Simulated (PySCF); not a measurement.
**PbCl: changing the method**

What do other methods print for PbCl?

The runs use PySCF 2.14.0; each script names its method and basis.

4 further runs of the same task are left out: 2 for a known fault of the program, 2 that didn't finish.

## Step 1: The starting structure

PbCl: 2 atoms, charge 0, spin multiplicity 2.

Bond lengths: Pb1–Cl2 2.129 Å.

## Step 2: Base script

Contents of input.py:

```python
from pyscf import gto, scf, mcscf, mrpt

mol = gto.M(
    atom='Pb 0 0 0; Cl 0 0 2.129',
    basis='def2-svpd',
    ecp={'Pb': 'def2-svpd'},
    charge=0,
    spin=1,
    verbose=3,
)
mf = scf.ROHF(mol)
mf.kernel()
mc = mcscf.CASSCF(mf, 6, 7)
mc.kernel()
mc.analyze()
mrpt.NEVPT(mc).kernel()
mf.dip_moment()
print('orbital energies (hartree):', mf.mo_energy[..., max(0, mol.nelec[1]-3):mol.nelec[0]+3].round(4))
```

Command:

```console
$ python input.py
```

The program printed:

```text
converged SCF energy = -651.192858982982
CASSCF energy = -651.210010354681
CASCI E = -651.210010354681  E(CI) = -9.96434015270449  S^2 = 0.7500000
Sr    (-1)',   E = -0.01175427735852
Si    (+1)',   E = -0.00321657711930
Sijrs (0)  ,   E = -0.05934253184559
Sijr  (+1) ,   E = -0.01321303805988
Srsi  (-1) ,   E = -0.07476521758147
Srs   (-2) ,   E = -0.03354890141641
Sij   (+2) ,   E = -0.00158876113263
Sir   (0)' ,   E = -0.02001618930230
Nevpt2 Energy = -0.217445493816099
Dipole moment(X, Y, Z, Debye):  0.00000, -0.00000, -1.49077
orbital energies (hartree): [-0.4811 -0.4789 -0.4099 -0.088   0.0102  0.0609  0.0904]
```

Run time: 13 s. Hardware: 1 thread, shared host.

It gives: E(SCF) = -651.192859 Eh, E(CAS) − E(SCF) = -0.01715 Eh, NEVPT2 = -0.21745 Eh, μ = 1.49 D (of the SCF density).

The bond length is a typed value, not an optimised one.

## Step 3: MP2 (UHF)

Edit 1 changes step after the SCF: nevpt2 → mp2; SCF type: ROHF → UHF.

Contents of input.py:

```python
from pyscf import gto, scf, mp

mol = gto.M(
    atom='Pb 0 0 0; Cl 0 0 2.129',
    basis='def2-svpd',
    ecp={'Pb': 'def2-svpd'},
    charge=0,
    spin=1,
    verbose=3,
)
mf = scf.UHF(mol)
mf.kernel()
mp.MP2(mf).kernel()
mf.dip_moment()
print('orbital energies (hartree):', [e[max(0, n-3):n+3].round(4) for e, n in zip(mf.mo_energy, mol.nelec)])
```

Command:

```console
$ python input.py
```

The program printed:

```text
WARN: HOMO -0.559988672533629 >= LUMO -0.559988672533629

converged SCF energy = -651.19576362192  <S^2> = 0.7600325  2S+1 = 2.0100075
E(UMP2) = -651.438879162192  E_corr = -0.243115540271072
E(SCS-UMP2) = -651.42667387862  E_corr = -0.230910256699861
Dipole moment(X, Y, Z, Debye):  0.00000,  0.00000, -1.51041
orbital energies (hartree): [array([-0.4787, -0.4217, -0.2384,  0.0033,  0.0585,  0.0868]), array([-0.4787, -0.4709, -0.3975,  0.0173,  0.0529,  0.063 ])]
```

It took 1.8 s on 1 thread, shared host.

Outcome: E(SCF) = -651.195764 Eh (-0.0790 eV from the base), E(MP2) − E(SCF) = -0.24312 Eh, ⟨S²⟩ = 0.760, μ = 1.51 D (of the SCF density).

## Step 4: Pbe0 (ROKS)

Edit 2 changes functional: none (Hartree–Fock) → pbe0; SCF type: ROHF → ROKS; step after the SCF: nevpt2 → analyze.

Contents of input.py:

```python
from pyscf import gto, dft

mol = gto.M(
    atom='Pb 0 0 0; Cl 0 0 2.129',
    basis='def2-svpd',
    ecp={'Pb': 'def2-svpd'},
    charge=0,
    spin=1,
    verbose=3,
)
mf = dft.ROKS(mol, xc='pbe0')
mf.kernel()
mf.mulliken_pop()
mf.dip_moment()
print('orbital energies (hartree):', mf.mo_energy[..., max(0, mol.nelec[1]-3):mol.nelec[0]+3].round(4))
```

Command:

```console
$ python input.py
```

The program printed:

```text
converged SCF energy = -652.769383555163
 ** Mulliken pop  **
pop of  0 Pb 5s           3.00539
pop of  0 Pb 6s          -0.94300
pop of  0 Pb 7s           1.34298
pop of  0 Pb 8s           0.46497
pop of  0 Pb 9s          -0.02457
pop of  0 Pb 5px          1.11977
pop of  0 Pb 5py          1.12396
pop of  0 Pb 5pz          1.11467
pop of  0 Pb 6px          0.88480
pop of  0 Pb 6py          0.87913
pop of  0 Pb 6pz          0.89168
pop of  0 Pb 7px          0.35022
pop of  0 Pb 7py          0.25967
pop of  0 Pb 7pz          0.38322
pop of  0 Pb 8px          0.30190
pop of  0 Pb 8py          0.20205
pop of  0 Pb 8pz         -0.01214
pop of  0 Pb 5dxy         1.93492
pop of  0 Pb 5dyz         1.93498
pop of  0 Pb 5dz^2        1.93095
pop of  0 Pb 5dxz         1.93501
pop of  0 Pb 5dx2-y2      1.93458
pop of  0 Pb 6dxy         0.06572
pop of  0 Pb 6dyz         0.08316
pop of  0 Pb 6dz^2        0.06876
pop of  0 Pb 6dxz         0.08269
pop of  0 Pb 6dx2-y2      0.06606
pop of  0 Pb 7dxy        -0.00085
pop of  0 Pb 7dyz        -0.01041
pop of  0 Pb 7dz^2       -0.00165
pop of  0 Pb 7dxz        -0.00881
pop of  0 Pb 7dx2-y2     -0.00085
pop of  1 Cl 1s           1.99937
pop of  1 Cl 2s           1.98481
pop of  1 Cl 3s           1.26653
pop of  1 Cl 4s           0.69084
pop of  1 Cl 5s           0.11713
pop of  1 Cl 2px          1.97773
pop of  1 Cl 2py          1.97748
pop of  1 Cl 2pz          1.97557
pop of  1 Cl 3px          0.74094
pop of  1 Cl 3py          0.73136
pop of  1 Cl 3pz          0.68806
pop of  1 Cl 4px          1.11290
pop of  1 Cl 4py          1.10561
pop of  1 Cl 4pz          0.96091
pop of  1 Cl 5px          0.08415
pop of  1 Cl 5py          0.08932
pop of  1 Cl 5pz          0.07322
pop of  1 Cl 3dxy         0.00005
pop of  1 Cl 3dyz         0.00667
pop of  1 Cl 3dz^2        0.01426
pop of  1 Cl 3dxz         0.00745
pop of  1 Cl 3dx2-y2      0.00005
pop of  1 Cl 4dxy         0.00018
pop of  1 Cl 4dyz         0.01334
pop of  1 Cl 4dz^2        0.00800
pop of  1 Cl 4dxz         0.01491
pop of  1 Cl 4dx2-y2      0.00017
 ** Mulliken atomic charges  **
charge of    0Pb =      0.64102
charge of    1Cl =     -0.64102
Dipole moment(X, Y, Z, Debye): -0.00000, -0.00000, -1.41309
orbital energies (hartree): [-0.3619 -0.3576 -0.3235 -0.1089 -0.091   0.0078  0.0153]
```

Wall time 4.3 s (1 thread, shared host).

This run: E(SCF) = -652.769384 Eh, μ = 1.41 D.

## Step 5: 0.5*hf+0.5*b88,lyp (ROKS)

Edit 3 changes functional: none (Hartree–Fock) → 0.5*hf+0.5*b88,lyp; SCF type: ROHF → ROKS; step after the SCF: nevpt2 → analyze.

Contents of input.py:

```python
from pyscf import gto, dft

mol = gto.M(
    atom='Pb 0 0 0; Cl 0 0 2.129',
    basis='def2-svpd',
    ecp={'Pb': 'def2-svpd'},
    charge=0,
    spin=1,
    verbose=3,
)
mf = dft.ROKS(mol, xc='0.5*hf+0.5*b88,lyp')
mf.kernel()
mf.mulliken_pop()
mf.dip_moment()
print('orbital energies (hartree):', mf.mo_energy[..., max(0, mol.nelec[1]-3):mol.nelec[0]+3].round(4))
```

Command:

```console
$ python input.py
```

The program printed:

```text
converged SCF energy = -652.801836871359
 ** Mulliken pop  **
pop of  0 Pb 5s           3.00076
pop of  0 Pb 6s          -0.94315
pop of  0 Pb 7s           1.29996
pop of  0 Pb 8s           0.50359
pop of  0 Pb 9s          -0.02912
pop of  0 Pb 5px          1.11128
pop of  0 Pb 5py          1.13044
pop of  0 Pb 5pz          1.11366
pop of  0 Pb 6px          0.89443
pop of  0 Pb 6py          0.86779
pop of  0 Pb 6pz          0.89099
pop of  0 Pb 7px          0.50751
pop of  0 Pb 7py          0.09041
pop of  0 Pb 7pz          0.37701
pop of  0 Pb 8px          0.48453
pop of  0 Pb 8py          0.02291
pop of  0 Pb 8pz         -0.00089
pop of  0 Pb 5dxy         1.93996
pop of  0 Pb 5dyz         1.94143
pop of  0 Pb 5dz^2        1.93673
pop of  0 Pb 5dxz         1.94113
pop of  0 Pb 5dx2-y2      1.94000
pop of  0 Pb 6dxy         0.06041
pop of  0 Pb 6dyz         0.07714
pop of  0 Pb 6dz^2        0.06378
pop of  0 Pb 6dxz         0.07463
pop of  0 Pb 6dx2-y2      0.06036
pop of  0 Pb 7dxy        -0.00058
pop of  0 Pb 7dyz        -0.01177
pop of  0 Pb 7dz^2       -0.00186
pop of  0 Pb 7dxz        -0.00509
pop of  0 Pb 7dx2-y2     -0.00057
pop of  1 Cl 1s           1.99940
pop of  1 Cl 2s           1.98668
pop of  1 Cl 3s           1.26137
pop of  1 Cl 4s           0.68932
pop of  1 Cl 5s           0.12807
pop of  1 Cl 2px          1.97925
pop of  1 Cl 2py          1.97818
pop of  1 Cl 2pz          1.97673
pop of  1 Cl 3px          0.75832
pop of  1 Cl 3py          0.71579
pop of  1 Cl 3pz          0.68970
pop of  1 Cl 4px          1.12859
pop of  1 Cl 4py          1.09987
pop of  1 Cl 4pz          0.96722
pop of  1 Cl 5px          0.07446
pop of  1 Cl 5py          0.10054
pop of  1 Cl 5pz          0.06906
pop of  1 Cl 3dxy         0.00004
pop of  1 Cl 3dyz         0.00525
pop of  1 Cl 3dz^2        0.01365
pop of  1 Cl 3dxz         0.00811
pop of  1 Cl 3dx2-y2      0.00005
pop of  1 Cl 4dxy         0.00016
pop of  1 Cl 4dyz         0.00981
pop of  1 Cl 4dz^2        0.00734
pop of  1 Cl 4dxz         0.01504
pop of  1 Cl 4dx2-y2      0.00017
 ** Mulliken atomic charges  **
charge of    0Pb =      0.66217
charge of    1Cl =     -0.66217
Dipole moment(X, Y, Z, Debye):  0.00000, -0.00000, -1.50088
orbital energies (hartree): [-0.4046 -0.4029 -0.3583 -0.1091 -0.0645  0.0241  0.0305]
```

Wall time 4.3 s (1 thread, shared host).

Outcome: E(SCF) = -652.801837 Eh, μ = 1.50 D.

## Step 6: Geometry optimisation

Edit 4 changes step after the SCF: nevpt2 → optimize.

Contents of input.py:

```python
from pyscf import gto, scf
from pyscf.geomopt.geometric_solver import optimize

mol = gto.M(
    atom='Pb 0 0 0; Cl 0 0 2.129',
    basis='def2-svpd',
    ecp={'Pb': 'def2-svpd'},
    charge=0,
    spin=1,
    verbose=3,
)
mf = scf.ROHF(mol)
mf.kernel()
mol_eq = optimize(mf, maxsteps=30)
print('optimised geometry (angstrom)')
print(mol_eq.tostring('raw'))
print('orbital energies (hartree):', mf.mo_energy[..., max(0, mol.nelec[1]-3):mol.nelec[0]+3].round(4))
```

Command:

```console
$ python input.py
```

The program printed:

```text
converged SCF energy = -651.192858982982
input.py

Current date and time:

#|     Arguments passed to driver run_optimizer():      |#
logIni                    <dir>
maxiter                   30
----------------------------------------------------------
Custom engine selected.
Bonds will be generated from interatomic distances less than 1.20 times sum of covalent radii
6 internal coordinates being used (instead of 6 Cartesians)
Internal coordinate system (atoms numbered from 1):
Distance 1-2
Translation-X 1-2
Translation-Y 1-2
Translation-Z 1-2
Rotation-A 1-2
Rotation-B 1-2
Rotation-C 1-2
> ===== Optimization Info: ====
> Job type: Energy minimization
> Maximum number of optimization cycles: 30
> Initial / maximum trust radius (Angstrom): 0.100 / 0.300
> Convergence Criteria:
> Will converge when all 5 criteria are reached:
>  |Delta-E| < 1.00e-06
>  RMS-Grad  < 3.00e-04
>  Max-Grad  < 4.50e-04
>  RMS-Disp  < 1.20e-03
>  Max-Disp  < 1.80e-03
> === End Optimization Info ===

Geometry optimization cycle 1
Cartesian coordinates (Angstrom)
 Atom        New coordinates             dX        dY        dZ
  Pb   0.000000   0.000000   0.000000    0.000000  0.000000  0.000000
  Cl   0.000000   0.000000   2.129000    0.000000  0.000000  0.000000

WARN: Mole.unit (angstrom) is changed to Bohr

converged SCF energy = -651.192858982982
--------------- ROHF_Scanner gradients ---------------
         x                y                z
0 Pb     0.0000000000    -0.0000000000     0.1835299905
1 Cl    -0.0000000000     0.0000000000    -0.1835299905
----------------------------------------------
cycle 1: E = -651.192858983  dE = -651.193  norm(grad) = 0.259551
Step    0 : Gradient = 1.835e-01/1.835e-01 (rms/max) Energy = -651.1928589830
Hessian Eigenvalues: 5.00000e-02 5.00000e-02 5.00000e-02 ... 5.00000e-02 5.00000e-02 2.31984e-01

Geometry optimization cycle 2
Cartesian coordinates (Angstrom)
 Atom        New coordinates             dX        dY        dZ
  Pb  -0.000000   0.000000  -0.100000   -0.000000  0.000000 -0.100000
  Cl   0.000000  -0.000000   2.229000    0.000000 -0.000000  0.100000
converged SCF energy = -651.23654900487
--------------- ROHF_Scanner gradients ---------------
         x                y                z
0 Pb     0.0000000000     0.0000000000     0.0617107703
1 Cl    -0.0000000000    -0.0000000000    -0.0617107703
----------------------------------------------
cycle 2: E = -651.236549005  dE = -0.04369  norm(grad) = 0.0872722
Step    1 : Displace = 1.000e-01/1.000e-01 (rms/max) Trust = 1.000e-01 (=) Grad = 6.171e-02/6.171e-02 (rms/max) E (change) = -651.2365490049 (-4.369e-02) Quality = 0.828
Hessian Eigenvalues: 5.00000e-02 5.00000e-02 5.00000e-02 ... 5.00000e-02 5.00000e-02 3.22320e-01

Geometry optimization cycle 3
Cartesian coordinates (Angstrom)
 Atom        New coordinates             dX        dY        dZ
  Pb  -0.000000  -0.000000  -0.150658   -0.000000 -0.000000 -0.050658
  Cl   0.000000   0.000000   2.279658    0.000000  0.000000  0.050658
converged SCF energy = -651.244742053422
--------------- ROHF_Scanner gradients ---------------
         x                y                z
0 Pb     0.0000000000     0.0000000000     0.0260545805
1 Cl    -0.0000000000    -0.0000000000    -0.0260545805
----------------------------------------------
cycle 3: E = -651.244742053  dE = -0.00819305  norm(grad) = 0.0368467
Step    2 : Displace = 5.066e-02/5.066e-02 (rms/max) Trust = 1.414e-01 (+) Grad = 2.605e-02/2.605e-02 (rms/max) E (change) = -651.2447420534 (-8.193e-03) Quality = 1.387
Hessian Eigenvalues: 5.00000e-02 5.00000e-02 5.00000e-02 ... 5.00000e-02 5.00000e-02 1.86235e-01

Geometry optimization cycle 4
Cartesian coordinates (Angstrom)
 Atom        New coordinates             dX        dY        dZ
  Pb  -0.000000   0.000000  -0.187674   -0.000000  0.000000 -0.037016
  Cl   0.000000  -0.000000   2.316674    0.000000 -0.000000  0.037016
converged SCF energy = -651.247010757322
--------------- ROHF_Scanner gradients ---------------
         x                y                z
0 Pb     0.0000000000    -0.0000000000     0.0072517081
1 Cl    -0.0000000000     0.0000000000    -0.0072517081
----------------------------------------------
cycle 4: E = -651.247010757  dE = -0.0022687  norm(grad) = 0.0102555
Step    3 : Displace = 3.702e-02/3.702e-02 (rms/max) Trust = 2.000e-01 (+) Grad = 7.252e-03/7.252e-03 (rms/max) E (change) = -651.2470107573 (-2.269e-03) Quality = 1.245
Hessian Eigenvalues: 5.00000e-02 5.00000e-02 5.00000e-02 ... 5.00000e-02 5.00000e-02 1.34401e-01

Geometry optimization cycle 5
Cartesian coordinates (Angstrom)
 Atom        New coordinates             dX        dY        dZ
  Pb  -0.000000   0.000000  -0.201950   -0.000000  0.000000 -0.014276
  Cl   0.000000  -0.000000   2.330950    0.000000 -0.000000  0.014276
converged SCF energy = -651.247238638206
--------------- ROHF_Scanner gradients ---------------
         x                y                z
0 Pb    -0.0000000000     0.0000000000     0.0013049835
1 Cl     0.0000000000    -0.0000000000    -0.0013049835
----------------------------------------------
cycle 5: E = -651.247238638  dE = -0.000227881  norm(grad) = 0.00184553
Step    4 : Displace = 1.428e-02/1.428e-02 (rms/max) Trust = 2.828e-01 (+) Grad = 1.305e-03/1.305e-03 (rms/max) E (change) = -651.2472386382 (-2.279e-04) Quality = 1.165
Hessian Eigenvalues: 5.00000e-02 5.00000e-02 5.00000e-02 ... 5.00000e-02 5.00000e-02 1.10214e-01

Geometry optimization cycle 6
Cartesian coordinates (Angstrom)
 Atom        New coordinates             dX        dY        dZ
  Pb  -0.000000   0.000000  -0.205083    0.000000 -0.000000 -0.003133
  Cl   0.000000  -0.000000   2.334083   -0.000000  0.000000  0.003133
converged SCF energy = -651.247246844255
--------------- ROHF_Scanner gradients ---------------
         x                y                z
0 Pb     0.0000000000     0.0000000000     0.0000860396
1 Cl    -0.0000000000    -0.0000000000    -0.0000860396
----------------------------------------------
cycle 6: E = -651.247246844  dE = -8.20605e-06  norm(grad) = 0.000121678
Step    5 : Displace = 3.133e-03/3.133e-03 (rms/max) Trust = 3.000e-01 (+) Grad = 8.604e-05/8.604e-05 (rms/max) E (change) = -651.2472468443 (-8.206e-06) Quality = 1.062
Hessian Eigenvalues: 5.00000e-02 5.00000e-02 5.00000e-02 ... 5.00000e-02 5.00000e-02 1.02948e-01

Geometry optimization cycle 7
Cartesian coordinates (Angstrom)
 Atom        New coordinates             dX        dY        dZ
  Pb  -0.000000   0.000000  -0.205304   -0.000000 -0.000000 -0.000221
  Cl   0.000000  -0.000000   2.334304    0.000000  0.000000  0.000221
converged SCF energy = -651.247246880743
--------------- ROHF_Scanner gradients ---------------
         x                y                z
0 Pb     0.0000000000    -0.0000000000     0.0000010651
1 Cl    -0.0000000000     0.0000000000    -0.0000010651
----------------------------------------------
cycle 7: E = -651.247246881  dE = -3.6488e-08  norm(grad) = 1.50629e-06
Step    6 : Displace = 2.211e-04/2.211e-04 (rms/max) Trust = 3.000e-01 (=) Grad = 1.065e-06/1.065e-06 (rms/max) E (change) = -651.2472468807 (-3.649e-08) Quality = 1.015
Hessian Eigenvalues: 5.00000e-02 5.00000e-02 5.00000e-02 ... 5.00000e-02 5.00000e-02 1.02948e-01
Converged! =D

    #| If this code has benefited your research, please support us by citing: |#
    #| Wang, L.-P.; Song, C.C. (2016) "Geometry optimization made simple with |#
    #| translation and rotation coordinates", J. Chem, Phys. 144, 214108.     |#
    #|                                     |#
optimised geometry (angstrom)
Pb         -0.00000000        0.00000000       -0.20530417
Cl          0.00000000       -0.00000000        2.33430417
orbital energies (hartree): [-0.4811 -0.4789 -0.4099 -0.088   0.0102  0.0609  0.0904]
```

Wall time 15 s (1 thread, shared host).

This run: at the starting geometry E(SCF) = -651.192859 Eh (no change), optimised bond 2.540 Å in 7 steps; the optimisation lowers the energy by 1.480 eV.

The steps of the relaxation:

```csv
step,energy from step 1 (hartree)
1,0.000000
2,-0.043690
3,-0.051883
4,-0.054152
5,-0.054380
6,-0.054388
7,-0.054388
```

The bond:

| bond | before (Å) | after (Å) | change (Å) |
| --- | --- | --- | --- |
| Pb1–Cl2 | 2.129 | 2.540 | +0.411 |

## Step 7: Comparison

```
                      run  E(SCF) (hartree)  from base (eV)  SCF dipole (D)                                                                 after the SCF
                     base       -651.192859               0            1.49  NEVPT2 correlation -6.384 eV (from the SCF energy, the CASSCF gain included)
                MP2 (UHF)       -651.195764         -0.0790            1.51                                                     MP2 correlation -6.616 eV
              pbe0 (ROKS)       -652.769384  not comparable            1.41                                                                           n/a
0.5*hf+0.5*b88,lyp (ROKS)       -652.801837  not comparable            1.50                                                                           n/a
    geometry optimisation       -651.192859          0.0000             n/a                                                       bond 2.540 Å, -1.480 eV
```

SCF columns refer to the geometry typed in the script.

Wall time on 1 thread, shared host, start-up included: base 13 s; MP2 (UHF) 1.8 s; pbe0 (ROKS) 4.3 s; 0.5*hf+0.5*b88,lyp (ROKS) 4.3 s; geometry optimisation 15 s.

Total energies of different functionals can't be compared with each other; differences within one functional can.
